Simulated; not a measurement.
# BeNiO3: from a guess to a relaxed structure, part 2 of 2

Aim: relax a trial structure of BeNiO3 and see where it ends.

DFT PBE, scalar-relativistic, plane waves, PAW. The steps go on from the part before.

### Step 4. Another rough relaxation

The end of the coarse run is made exact in the group found at a tolerance of 0.06 Å and reduced to its primitive cell.

File input.yaml:

```yaml
crystal:
  lattice:
    - [3.4579283322, 0.0, 0.0]
    - [0.0, 3.4579283322, 0.0]
    - [0.0, 0.0, 3.4579283322]
  atoms:
    - { symbol: Be, position: [0.5, 0.5, 0.5] }
    - { symbol: Ni, position: [0.0, 0.0, 0.0], spin: 1.77 }
    - { symbol: O, position: [0.0, 0.5, 0.5], spin: 0.73 }
    - { symbol: O, position: [0.5, 0.0, 0.5], spin: 0.73 }
    - { symbol: O, position: [0.5, 0.5, 0.0], spin: 0.73 }
basis:
  ecutwfc: 420
kpoints:
  mp_grid: { grid: [6, 6, 6] }
hamiltonian:
  xc: pbe
scf:
  occupations: { method: gaussian, width: 0.1 }
  lower_state_search: "off"
output:
  forces: true
  stress: true
  eigenvalues: true
  populations: true
magnetization:
  spin_polarized: true
relax:
  adjacent_minimum: "off"
  f_tol: 0.04
  max_steps: 70
  cell: { stress_tol: 0.4 }
```

Command:

```console
> dft run input.yaml --threads 1 --pin off --max-ram 2048MiB --backend cpu --events-out ev --progress --plain --runs-dir out
```

Output (excerpt; [...] marks lines left out):

```text
Warning: RAYON_NUM_THREADS=1 ignored (pool sized by the plan → 1); use --threads N
[...]
Pseudopotentials: kind: paw
Pseudopotential: Be, paw, valence charge 2, recommended cutoff 420 eV (normal), Be.paw
Pseudopotential: Ni, paw, valence charge 18, recommended cutoff 420 eV (normal), Ni.paw
Pseudopotential: O, paw, valence charge 6, recommended cutoff 420 eV (normal), O.paw
Functional definition: PBE
[...]
Crystal: 5 atoms, lattice volume = 41.347 Å³
Basis set: ecut = 420 eV, 799 PW (Γ), exchange–correlation on 48×48×48 points (8 copies of the dense FFT grid, shifted against one another)
Bands: 26, of which v1, the nominal top of the filled ones, is band 19 counted from 1 (18 counted from 0)
Symmetry: 48 space group operations
Space group: Pm-3m (ITA 221), of the structure as read, at distance tolerance 3.5e-5 Å
Magnetic group: BNS 221.92 (UNI 1594), of the structure as read, at distance tolerance 3.5e-5 Å
[...]
--- Relaxed structure (2 steps of the walk, 2 accepted, 1 SCFs on fresh bases) ---
  F+E_penalty+E_count = -7629.66677723 eV   max|allowed force component| = 5.640e-30 eV/Å   (the final SCF, on the basis selected at the relaxed cell)
  cell:  # Å, volume = 41.4226 Å³
    - [3.4600249644144836, 0.0, 3.209883240645393e-35]
    - [1.6049416203226965e-35, 3.4600249644144836, -1.2037062152420223e-35]
    - [1.6049416203226965e-35, -1.2037062152420223e-35, 3.4600249644144836]
  atoms:
    - { symbol: Be, position: [0.5, 0.5, 0.5] }
    - { symbol: Ni, position: [-3.71307087050379e-36, 8.122342529227041e-36, 1.392401576438921e-36] }
    - { symbol: O, position: [6.729940952788119e-36, 0.5, 0.5] }
    - { symbol: O, position: [0.5, 1.1603346470324341e-36, 0.5] }
    - { symbol: O, position: [0.5, 0.5, 1.3924015764389206e-36] }
--- Löwdin populations: 5 sites ---
  site symbol       q [e]    m [muB]
     0     Be      0.4381    -0.0178
     1     Ni     16.8454     1.5287
     2      O      6.8052     0.8289
     3      O      6.8052     0.8289
     4      O      6.8052     0.8289
  spilling = 0.007919 (of n_electrons = 38.000000)
```

Wall time 7.6 s (1 thread of AMD EPYC 7R43 (Zen 3), shared host); peak memory 0.35 GiB.

Relaxation path:

| step | energy from step 1 (eV/cell) | largest force component (eV/Å) | pressure (GPa) | volume (Å³) |
| --- | --- | --- | --- | --- |
| 1 | 0.0000 | 0.0000 | 0.57 | 41.35 |
| 2 | 0.0003 | 0.0000 | 0.25 | 41.42 |
| 3 | -0.0004 | 0.0000 | 0.27 | 41.42 |

Step 1 is the start. Step 3 repeats the geometry before it on a plane-wave basis chosen anew for that cell, so its energy need not be comparable with the rows above.

|  | before | after | change |
| --- | --- | --- | --- |
| a (Å) | 3.458 | 3.460 | +0.1 % |
| b (Å) | 3.458 | 3.460 | +0.1 % |
| c (Å) | 3.458 | 3.460 | +0.1 % |
| volume (Å³/atom) | 8.27 | 8.28 | +0.2 % |
| shortest distance (Å) | 1.729 | 1.730 | +0.1 % |
| space group (0.01 Å) | Pm-3m | Pm-3m | same |

The run keeps the 48 symmetry operations of the start, so it could not have lowered the symmetry.

Site by site:

| atom | moment in the atom's sphere (μB) | Löwdin electrons |
| --- | --- | --- |
| Be1 | -0.01 | 0.44 |
| Ni2 | 1.63 | 16.85 |
| O3 | 0.68 | 6.81 |
| O4 | 0.68 | 6.81 |
| O5 | 0.68 | 6.81 |

The Löwdin counts miss 0.30 of the 38 electrons, which the atomic orbitals do not span, so they are no charges.

### Step 5. Full relaxation

The end of the coarse run is made exact in the group found at a tolerance of 0.06 Å and reduced to its primitive cell.

File input.yaml:

```yaml
crystal:
  lattice:
    - [3.4600249644, 0.0, 0.0]
    - [0.0, 3.4600249644, 0.0]
    - [0.0, 0.0, 3.4600249644]
  atoms:
    - { symbol: Be, position: [0.5, 0.5, 0.5] }
    - { symbol: Ni, position: [0.0, 0.0, 0.0], spin: 1.79 }
    - { symbol: O, position: [0.0, 0.5, 0.5], spin: 0.74 }
    - { symbol: O, position: [0.5, 0.0, 0.5], spin: 0.74 }
    - { symbol: O, position: [0.5, 0.5, 0.0], spin: 0.74 }
basis:
  ecutwfc: 420
kpoints:
  mp_grid: { grid: [12, 12, 12] }
hamiltonian:
  xc: pbe
scf:
  occupations: { method: gaussian, width: 0.1 }
output:
  forces: true
  stress: true
  eigenvalues: true
  populations: true
magnetization:
  spin_polarized: true
relax:
  adjacent_minimum: "off"
  f_tol: 0.01
  max_steps: 80
  cell: { stress_tol: 0.05 }
```

Command:

```console
> dft run input.yaml --threads 1 --pin off --max-ram 2048MiB --backend cpu --events-out ev --progress --plain --runs-dir out
```

Output:

```text
Warning: RAYON_NUM_THREADS=1 ignored (pool sized by the plan → 1); use --threads N
[... 10 set-up lines as earlier in the session ...]
Crystal: 5 atoms, lattice volume = 41.423 Å³
Basis set: ecut = 420 eV, 799 PW (Γ), exchange–correlation on 48×48×48 points (8 copies of the dense FFT grid, shifted against one another)
Bands: 27, of which v1, the nominal top of the filled ones, is band 19 counted from 1 (18 counted from 0)
[... 2 set-up lines as earlier in the session ...]
Magnetic group: BNS 221.92 (UNI 1594), of the structure as read, at distance tolerance 3.5e-5 Å
k-points: 84 of 1728
[... 7 set-up lines as earlier in the session ...]
Initial density: superposition of atomic densities (chi_scale 0.1, normalization cell, long waves kept (reshape's long-wave potential 0.03 eV rms))
Starting moments: Σ|m| = 4.01 μB on 4 of 5 sites
[... 2 set-up lines as earlier in the session ...]
SCF iter   1: F=—  HF=-7631.141746 eV  |F-HF|=—  |Δ(HF+E_count)|=         —  Δρ=2.89e-1 (↑1.10e-1 ↓2.89e-1)  dr2=5.01e1  dr2_m=3.21e0  M=2.894 μB ∫|m|=2.917 μB  β_m=0.30  ethr=3.10e-3  ⟨swp⟩=5.0  Hψ=18636  notcnv=0
Mixer restart at iter 1: flushing history
preconditioner: auto → Kerker (q_TF=auto, 2.689 Å⁻¹)  [metal: Δε(μ)=0.007 eV  Ē_g=14.299 eV  σ=0.100 eV  W_gap=0.04  n_scr=18 (ndim 8)  ℏωp=31.6 eV  f_vac=0.000  D(μ)=3.35/eV (n_scr^D=32)]
spin=Collinear: Kerker preconditioning applied to the charge; magnetization (m = ρ↑ − ρ↓) channel mixes plain (no charge-response kernel on spin).
SCF iter   2: F=—  HF=-7627.825032 eV  |F-HF|=—  |Δ(HF+E_count)|=    3.32e0  Δρ=6.15e-2 (↑3.25e-2 ↓6.15e-2)  dr2=4.07e0  dr2_m=1.55e-1  M=3.352 μB ∫|m|=3.383 μB  β_m=0.33  ethr=3.10e-3  ⟨swp⟩=3.2  Hψ=12159  notcnv=0  defer=400
SCF iter   3: F=—  HF=-7628.208444 eV  |F-HF|=—  |Δ(HF+E_count)|=   3.83e-1  Δρ=3.04e-2 (↑2.50e-2 ↓3.04e-2)  dr2=1.09e0  dr2_m=6.73e-2  M=3.468 μB ∫|m|=3.514 μB  β_m=0.52  ethr=3.10e-3  ⟨swp⟩=2.0  Hψ=6659  notcnv=0  defer=452
SCF iter   4: F=—  HF=-7629.117967 eV  |F-HF|=—  |Δ(HF+E_count)|=   9.10e-1  Δρ=4.23e-2 (↑1.26e-2 ↓4.23e-2)  dr2=5.61e-1  dr2_m=1.45e-1  M=3.600 μB ∫|m|=3.684 μB  β_m=0.76  ethr=2.87e-3  ⟨swp⟩=2.2  Hψ=7516  notcnv=0  defer=469
SCF iter   5: F=—  HF=-7629.556565 eV  |F-HF|=—  |Δ(HF+E_count)|=   4.39e-1  Δρ=3.03e-2 (↑1.06e-2 ↓3.03e-2)  dr2=2.90e-1  dr2_m=1.13e-1  M=3.710 μB ∫|m|=3.791 μB  β_m=0.88  ethr=1.48e-3  ⟨swp⟩=2.0  Hψ=7045  notcnv=0  defer=477
SCF iter   6: F=—  HF=-7629.663530 eV  |F-HF|=—  |Δ(HF+E_count)|=         —  Δρ=7.37e-3 (↑7.37e-3 ↓7.32e-3)  dr2=4.40e-3  dr2_m=1.82e-2  M=3.946 μB ∫|m|=4.026 μB  β_m=0.88  ethr=7.62e-4  ⟨swp⟩=2.9  Hψ=8054  notcnv=0  defer=479
Mixer restart at iter 6: flushing history
SCF iter   7: F=—  HF=-7629.663471 eV  |F-HF|=—  |Δ(HF+E_count)|=   5.91e-5  Δρ=9.00e-3 (↑3.58e-3 ↓9.00e-3)  dr2=3.14e-2  dr2_m=7.16e-3  M=3.968 μB ∫|m|=4.058 μB  β_m=0.88  ethr=1.16e-5  ⟨swp⟩=2.0  Hψ=9301  notcnv=0  defer=477
SCF iter   8: F=—  HF=-7629.673079 eV  |F-HF|=—  |Δ(HF+E_count)|=   9.61e-3  Δρ=1.10e-2 (↑4.48e-3 ↓1.10e-2)  dr2=5.31e-2  dr2_m=4.66e-3  M=3.966 μB ∫|m|=4.062 μB  β_m=0.53  ethr=1.16e-5  ⟨swp⟩=2.1  Hψ=8561  notcnv=0  defer=485
SCF iter   9: F=—  HF=-7629.662465 eV  |F-HF|=—  |Δ(HF+E_count)|=   1.06e-2  Δρ=1.89e-3 (↑1.11e-3 ↓1.89e-3)  dr2=1.41e-3  dr2_m=1.08e-4  M=3.971 μB ∫|m|=4.067 μB  β_m=0.82  ethr=1.16e-5  ⟨swp⟩=2.0  Hψ=9748  notcnv=0  defer=482
SCF iter  10: F=—  HF=-7629.662148 eV  |F-HF|=—  |Δ(HF+E_count)|=   3.17e-4  Δρ=1.25e-3 (↑1.71e-4 ↓1.25e-3)  dr2=5.54e-4  dr2_m=1.20e-4  M=3.971 μB ∫|m|=4.069 μB  β_m=0.91  ethr=3.72e-6  ⟨swp⟩=2.3  Hψ=6650  notcnv=0  defer=483
SCF iter  11: F=—  HF=-7629.662211 eV  |F-HF|=—  |Δ(HF+E_count)|=         —  Δρ=4.07e-4 (↑1.29e-4 ↓4.07e-4)  dr2=8.79e-5  dr2_m=8.50e-6  M=3.971 μB ∫|m|=4.069 μB  β_m=0.91  ethr=1.46e-6  ⟨swp⟩=2.0  Hψ=5275  notcnv=0  defer=483
Mixer restart at iter 11: flushing history
SCF iter  12: F=—  HF=-7629.662460 eV  |F-HF|=—  |Δ(HF+E_count)|=   2.49e-4  Δρ=8.93e-4 (↑2.91e-4 ↓8.93e-4)  dr2=3.23e-4  dr2_m=4.19e-5  M=3.972 μB ∫|m|=4.069 μB  β_m=0.91  ethr=2.31e-7  ⟨swp⟩=2.0  Hψ=7752  notcnv=0  defer=484
SCF iter  13: F=—  HF=-7629.662418 eV  |F-HF|=—  |Δ(HF+E_count)|=   4.15e-5  Δρ=6.68e-5 (↑2.84e-5 ↓6.68e-5)  dr2=1.01e-6  dr2_m=7.19e-7  M=3.972 μB ∫|m|=4.069 μB  β_m=0.95  ethr=2.31e-7  ⟨swp⟩=2.0  Hψ=7733  notcnv=0  defer=483
SCF iter  14: F=—  HF=-7629.662420 eV  |F-HF|=—  |Δ(HF+E_count)|=   1.92e-6  Δρ=1.56e-4 (↑2.76e-5 ↓1.56e-4)  dr2=9.61e-6  dr2_m=1.83e-6  M=3.972 μB ∫|m|=4.069 μB  β_m=0.95  ethr=2.66e-9  ⟨swp⟩=2.4  Hψ=6850  notcnv=0  defer=483
SCF iter  15: F=—  HF=-7629.662420 eV  |F-HF|=—  |Δ(HF+E_count)|=   3.42e-7  Δρ=1.94e-5 (↑1.03e-5 ↓1.94e-5)  dr2=9.97e-8  dr2_m=4.50e-8  M=3.972 μB ∫|m|=4.069 μB  β_m=0.91  ethr=2.66e-9  ⟨swp⟩=2.0  Hψ=7780  notcnv=0  defer=483
SCF iter  16: F=—  HF=-7629.662420 eV  |F-HF|=—  |Δ(HF+E_count)|=   1.55e-7  Δρ=1.00e-5 (↑3.00e-6 ↓1.00e-5)  dr2=3.72e-8  dr2_m=6.32e-9  M=3.972 μB ∫|m|=4.069 μB  β_m=0.95  ethr=2.62e-10  ⟨swp⟩=2.0  Hψ=6940  notcnv=0  defer=483
SCF iter  17: F=-7629.662420 eV  HF=-7629.662420 eV  |F-HF|=5.78e-8  |Δ(HF+E_count)|=   5.63e-9  Δρ=1.27e-5 (↑6.89e-7 ↓1.27e-5)  dr2=6.40e-8  dr2_m=1.53e-8  M=3.972 μB ∫|m|=4.069 μB  ethr=9.80e-11  ⟨swp⟩=7.2  Hψ=19336  notcnv=0
SCF 1 converged in 17 iterations: F = -7629.662420 eV  dr2 = 6.40e-8
relax step   1: F+E_penalty+E_count = -7629.66242010 eV  Δ(F+E_penalty+E_count) = +0.000e0 eV  max|allowed force component| = 1.325e-29 eV/Å  Δτ_max = 0.0000 Å  P = +0.351 GPa  Ω = 41.423 Å³  (17 SCF iters, dr2 threshold 1.00e-7 eV, accepted)
[... 13 lines left out ...]
relax step   2: F+E_penalty+E_count = -7629.66221913 eV  Δ(F+E_penalty+E_count) = +2.010e-4 eV  max|allowed force component| = 2.781e-30 eV/Å  Δτ_max = 0.0000 Å  P = +0.160 GPa  Ω = 41.470 Å³  energy of the carried Pulay correction = -2.762e-4 eV  (6 SCF iters, dr2 threshold 3.08e-7 eV, accepted)
[... 10 lines left out ...]
relax step   3: F+E_penalty+E_count = -7629.66200828 eV  Δ(F+E_penalty+E_count) = +2.108e-4 eV  max|allowed force component| = 1.544e-29 eV/Å  Δτ_max = 0.0000 Å  P = -0.000 GPa  Ω = 41.509 Å³  energy of the carried Pulay correction = -5.068e-4 eV  (6 SCF iters, dr2 threshold 6.36e-8 eV, accepted)
[... 12 lines left out ...]
relax step   4: F+E_penalty+E_count = -7629.66259945 eV  Δ(F+E_penalty+E_count) = -5.912e-4 eV  max|allowed force component| = 1.044e-29 eV/Å  Δτ_max = 0.0000 Å  P = +0.023 GPa  Ω = 41.509 Å³  stress off target by 2.30e-2 GPa  SCF on the basis re-selected at this cell (its energy is not comparable with the rows above)  (9 SCF iters)
basis re-selected at this cell: Δ(F+E_penalty+E_count) = -5.912e-4 eV, ΔP = +0.023 GPa vs the last step (what re-selecting the basis moved, of the pressure what is left beyond the Pulay correction that the steps carried, after the strain that the cell walked since its last selection, with what the two solves' SCF thresholds leave and, on support functions, any second-order correction that the steps lacked; it is no measure of the basis error at this ecutwfc). This SCF's stress stands 2.30e-2 GPa from its target on what of the cell is left free (relax.cell.stress_tol is 5.00e-2 GPa) and its largest allowed force component is 1.04e-29 eV/Å (relax.f_tol is 1.00e-2 eV/Å): within both
SCF converged after 9 iterations
Magnetization: 3.9736 μB (20.9868 up, 17.0132 down)
Absolute magnetization: 4.0725 μB (∫|ρ↑−ρ↓|, with the PAW one-centre terms)
Spin contamination: 0.0141 ħ² per cell (⟨S²⟩ above its minimum at these occupations)
Per-site moments (μB) at R_I (Å): [(-0.010677426764092703, 0.7141253390143116), (1.6267248822703293, 1.0099257396683239), (0.6800675953713543, 0.7141253390143116), (0.6800675953713541, 0.7141253390143116), (0.6800675953713544, 0.7141253390143116)]
Free energy (F): -7629.662599 eV
Harris-Foulkes:  -7629.662599 eV  (|F-HF|=1.82e-12)
Internal energy: -7629.645626 eV  (E = F + TS)
E sigma→0 (E₀):  -7629.654113 eV
Entropy (-TS):   -0.016974 eV (-3.395 meV/atom)
Fermi energy:    8.884215 eV
--- Per-component energies (eV) ---
  E_band       = -414.435124
  E_kinetic    = 816.919779
  E_local      = -5021.832506  (includes V_loc(G=0)·N_el)
  E_nonlocal   = 796.081367
  E_hartree    = 2021.193543
  E_xc         = -320.046585
  E_vxc        = -404.781822  (∫ρ·V_xc dr)
  E_paw        = -2168.609283  (= ΣΔE_a)
  E_vpaw       = -643.216641  (= ΣTr[D̂ρ^β])
  E_aug_tail   = 0.007575  (compensation charges beyond the density's cutoff)
  E_ewald      = -3753.359516
  E_smearing   = -0.016974  (= −TS)
  E_closure    = -0.000000  (closes the sum)
  Σ components = -7629.662599   (vs F -7629.662599, Δ=0.00e0)
--- Forces (eV/Å), atoms counted from 1 ---
  atom   1  Be     0.00000000    -0.00000000     0.00000000
  atom   2  Ni     0.00000000     0.00000000     0.00000000
  atom   3  O      0.00000000    -0.00000000    -0.00000000
  atom   4  O      0.00000000    -0.00000000    -0.00000000
  atom   5  O      0.00000000    -0.00000000     0.00000000
  max |Σ_I F_I| component: 3.19e-29 eV/Å
--- Stress (GPa, compression-positive) ---
        0.022957      -0.000000       0.000000
       -0.000000       0.022957      -0.000000
        0.000000      -0.000000       0.022957
  P = ⅓ Tr σ = 0.0230 GPa (0.230 kbar)
--- Band table (eV; the first three rows and the last of 168) ---
  k-point 0 ↑: bands = ["-95.2908", "-55.6613", "-55.6613", "-55.6613", "-11.1232", "-7.7236", "-7.7236", "2.7607", "2.7607", "2.7607", "6.5759", "6.5759", "6.5759", "6.7747", "6.7747", "7.1315", "7.1315", "7.1315", "7.9458", "7.9458", "7.9458", "11.6841", "21.0490", "23.1666", "23.1666", "23.8087", "23.8087"]
[... 3 lines left out ...]
--- Relaxed structure (3 steps of the walk, 3 accepted, 1 SCFs on fresh bases) ---
  F+E_penalty+E_count = -7629.66259945 eV   max|allowed force component| = 1.044e-29 eV/Å   (the final SCF, on the basis selected at the relaxed cell)
  cell:  # Å, volume = 41.5089 Å³
    - [3.462425886129996, -3.009265538105056e-35, 0.0]
    - [-3.009265538105056e-35, 3.462425886129996, 1.6049416203226965e-35]
    - [3.209883240645393e-35, 1.6049416203226965e-35, 3.462425886129996]
  atoms:
    - { symbol: Be, position: [0.49999999999999994, 0.49999999999999994, 0.49999999999999994] }
    - { symbol: Ni, position: [1.3589432084249578e-38, 1.811924271754682e-39, 4.982791744055872e-39] }
    - { symbol: O, position: [1.3589431983000886e-38, 0.49999999999999994, 0.49999999999999994] }
    - { symbol: O, position: [0.49999999999999994, -4.982791751807852e-39, 0.49999999999999994] }
    - { symbol: O, position: [0.49999999999999994, 0.49999999999999994, 4.982791740891613e-39] }
--- Löwdin populations: 5 sites ---
  site symbol       q [e]    m [muB]
     0     Be      0.4383    -0.0179
     1     Ni     16.8475     1.5278
     2      O      6.8045     0.8347
     3      O      6.8045     0.8347
     4      O      6.8045     0.8347
  spilling = 0.007911 (of n_electrons = 38.000000)
```

It took 46 s on 1 thread of AMD EPYC 7R43 (Zen 3), shared host; peak memory 0.49 GiB.

The steps of the relaxation:

| step | E - E(step 1) (eV/cell) | largest force component (eV/Å) | pressure (GPa) | volume (Å³) |
| --- | --- | --- | --- | --- |
| 1 | 0.0000 | 0.0000 | 0.35 | 41.42 |
| 2 | 0.0002 | 0.0000 | 0.16 | 41.47 |
| 3 | 0.0004 | 0.0000 | 0.00 | 41.51 |
| 4 | -0.0002 | 0.0000 | 0.02 | 41.51 |

Step 1 is the start. Step 4 repeats the geometry before it on a plane-wave basis chosen anew for that cell, so its energy need not be comparable with the rows above.

|  | before | after | change |
| --- | --- | --- | --- |
| a (Å) | 3.460 | 3.462 | +0.1 % |
| b (Å) | 3.460 | 3.462 | +0.1 % |
| c (Å) | 3.460 | 3.462 | +0.1 % |
| volume (Å³/atom) | 8.28 | 8.30 | +0.2 % |
| shortest distance (Å) | 1.730 | 1.731 | +0.1 % |
| space group (0.01 Å) | Pm-3m | Pm-3m | same |

The run keeps the 48 symmetry operations of the start, so it could not have lowered the symmetry.

Site by site:

| atom | moment in the atom's sphere (μB) | Löwdin electrons |
| --- | --- | --- |
| Be1 | -0.01 | 0.44 |
| Ni2 | 1.63 | 16.85 |
| O3 | 0.68 | 6.80 |
| O4 | 0.68 | 6.80 |
| O5 | 0.68 | 6.80 |

The Löwdin counts miss 0.30 of the 38 electrons, which the atomic orbitals do not span, so they are no charges.

### Step 6. Results

This closing draws on all 2 parts. Changes of volume or cell count from the first structure of part 1.

```
                                                              quantity                                                                      value
                                symmetry at the end (tolerance 0.05 Å)                                                space group Pm-3m (No. 221)
                                                     conventional cell  a = 3.462 Å, b = 3.462 Å, c = 3.462 Å, α = 90.00°, β = 90.00°, γ = 90.00°
                                                                volume                                                               8.30 Å³/atom
energy over the elements (uncorrected; H, N, O, F and Cl as molecules)                                                              -0.45 eV/atom
                                                       gap on the mesh                                                               none (metal)
                                                          total moment                                                               3.97 μB/cell
```

**Reading.** The space group Pm-3m (No. 221) is kept, and the volume per atom shrinks by 22.3 % from the first guess. It lies below the elements, which doesn't yet make it stable: competing phases were not computed in this session. No finished test with a distortion of lower symmetry is shown, so the end may be a saddle point. Without a U such compounds often come out metallic though many are antiferromagnetic insulators. Other magnetic orders were not searched.
